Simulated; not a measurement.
# MP2/aug-cc-pVDZ run of C2H5N (N-methylmethanimine)

What is the electronic atomisation energy of C2H5N (N-methylmethanimine) at MP2/aug-cc-pVDZ? 

Program for the calculation: unnamed code.

40 further runs of the same task are left out: 40 set aside as unsound or not needed.

### 1 The structure to begin with

The species is C2H5N (8 atoms), meant as a singlet with charge 0. SMILES: `C=NC`. The shape is that of a PBE0-D4/def2-TZVP optimisation.

Bond lengths: C1–N2 1.257 Å, N2–C3 1.439 Å, C1–H4 1.100 Å, C1–H5 1.090 Å, C3–H6 1.100 Å, C3–H7 1.093 Å, C3–H8 1.093 Å. Angles: C1–N2–C3 117.9°, N2–C1–H4 123.2°, N2–C1–H5 119.4°, N2–C3–H6 113.7°, N2–C3–H7 109.0°, N2–C3–H8 109.1°, H4–C1–H5 117.3°, H6–C3–H7 109.1°, H6–C3–H8 109.1°, H7–C3–H8 106.7°.

### 2 The energy at MP2/aug-cc-pVDZ

File run.yaml:

```yaml
crystal:
  periodic: [false, false, false]
  atoms:
    - {symbol: C, position_ang: [-0.710300, 0.748600, -0.789300]}
    - {symbol: N, position_ang: [0.446000, 0.313400, -0.558400]}
    - {symbol: C, position_ang: [0.623700, -0.564000, 0.568100]}
    - {symbol: H, position_ang: [-1.585200, 0.492200, -0.173900]}
    - {symbol: H, position_ang: [-0.872600, 1.413800, -1.636900]}
    - {symbol: H, position_ang: [-0.302900, -0.759200, 1.127700]}
    - {symbol: H, position_ang: [1.036200, -1.514100, 0.218000]}
    - {symbol: H, position_ang: [1.365100, -0.130600, 1.244700]}
basis:
  gaussian: {orbitals: aug-cc-pVDZ}
correlation: {method: mp2, frozen_orbitals: {C: 1, H: 0, "N": 1}}
accuracy: high
```

Started as:

```bash
$ dft run run.yaml --threads 1 --pin off --max-ram 3480MiB --events-out events.jsonl --progress --plain --runs-dir runs
```

Output:

```text
Warning: RAYON_NUM_THREADS=1 ignored (pool sized by the plan → 1); use --threads N
Functional definition: HF
  name "HF"
  exchange = exact_x
  correlation = 0
2262 factors; integrals over basis functions are off by at most 3.2e-9 eV
mean field evaluation 1: about -3618.7693 eV, gradient 3.0e1 eV
mean field evaluation 2: about -3618.7687 eV, gradient 3.0e1 eV
mean field evaluation 4: about -3621.2450 eV, gradient 4.3e0 eV
mean field evaluation 8: about -3621.3020 eV, gradient 7.9e-5 eV
mean field -3621.30194914 eV, -133.0803920243 hartree, gradient 2.2e-8 eV, S^2 0.000000; 0 other end points of the search recorded, 0 dependent functions left out
3 core orbitals not correlated: weight in the atoms' cores, before any rotation towards them, 1.000 or more for the frozen orbitals, at most 0.000 for the correlated occupied ones
reference -3621.30194914 eV, -133.0803920243 hartree; 9, 9 occupied and 102, 102 virtual orbitals, 2262 factors
second order -12.56188429 eV of doubles, -0.00000000 eV of singles
Total energy: -3633.86383343 eV, -133.5420327572 hartree
```

Wall time 3.6 s (1 thread of Arm Neoverse V2, shared host); peak memory 0.31 GiB.

### 3 The C atom at the same level

File run.yaml:

```yaml
crystal:
  periodic: [false, false, false]
  atoms:
    - symbol: C
      position_ang: [0.000000, 0.000000, 0.000000]
basis:
  gaussian:
    orbitals: aug-cc-pVDZ
magnetization:
  spin_polarized: true
  initial_magnetization: 2
correlation:
  method: mp2
  frozen_orbitals: {C: 1}
accuracy: high
```

Run the same way, it converges to -37.74146 Eh (log not shown).

### 4 The H atom: a single-point energy at UHF/aug-cc-pVDZ

File input.yaml:

```yaml
crystal:
  periodic: [false, false, false]
  atoms:
    - {symbol: H, position_ang: [0.000000, 0.000000, 0.000000]}
basis:
  gaussian: {orbitals: aug-cc-pVDZ}
hamiltonian: {xc: hf}
accuracy: high
magnetization: {spin_polarized: true, initial_magnetization: 1}
```

Run the same way, it converges to -0.49933 Eh (log not shown).

### 5 The N atom

File input.yaml:

```yaml
crystal:
  periodic: [false, false, false]
  atoms:
    - {symbol: N, position_ang: [0.000000, 0.000000, 0.000000]}
basis:
  gaussian:
    orbitals: aug-cc-pVDZ
magnetization:
  spin_polarized: true
  initial_magnetization: 3
correlation:
  method: mp2
  frozen_orbitals: {"N": 1}
accuracy: high
```

Run the same way, it converges to -54.46817 Eh (log not shown).

### 6 Results

At MP2/aug-cc-pVDZ, 3 core orbitals frozen:

```
                                             quantity          value
                               molecule: total energy  -133.54203 Eh
molecule: correlation energy (3 core orbitals frozen)     -461.6 mEh
                                 C atom: total energy   -37.74146 Eh
   C atom: correlation energy (1 core orbital frozen)      -53.7 mEh
            C atom: ⟨S²⟩ of the reference determinant          2.010
                                 H atom: total energy    -0.49933 Eh
                                         H atom: ⟨S²⟩          0.750
                                 N atom: total energy   -54.46817 Eh
   N atom: correlation energy (1 core orbital frozen)      -75.0 mEh
            N atom: ⟨S²⟩ of the reference determinant          3.757
                        electronic atomisation energy      29.776 eV
```

Taking the molecule apart into free atoms costs 29.78 eV (687 kcal/mol), before zero-point energy and without spin-orbit coupling.
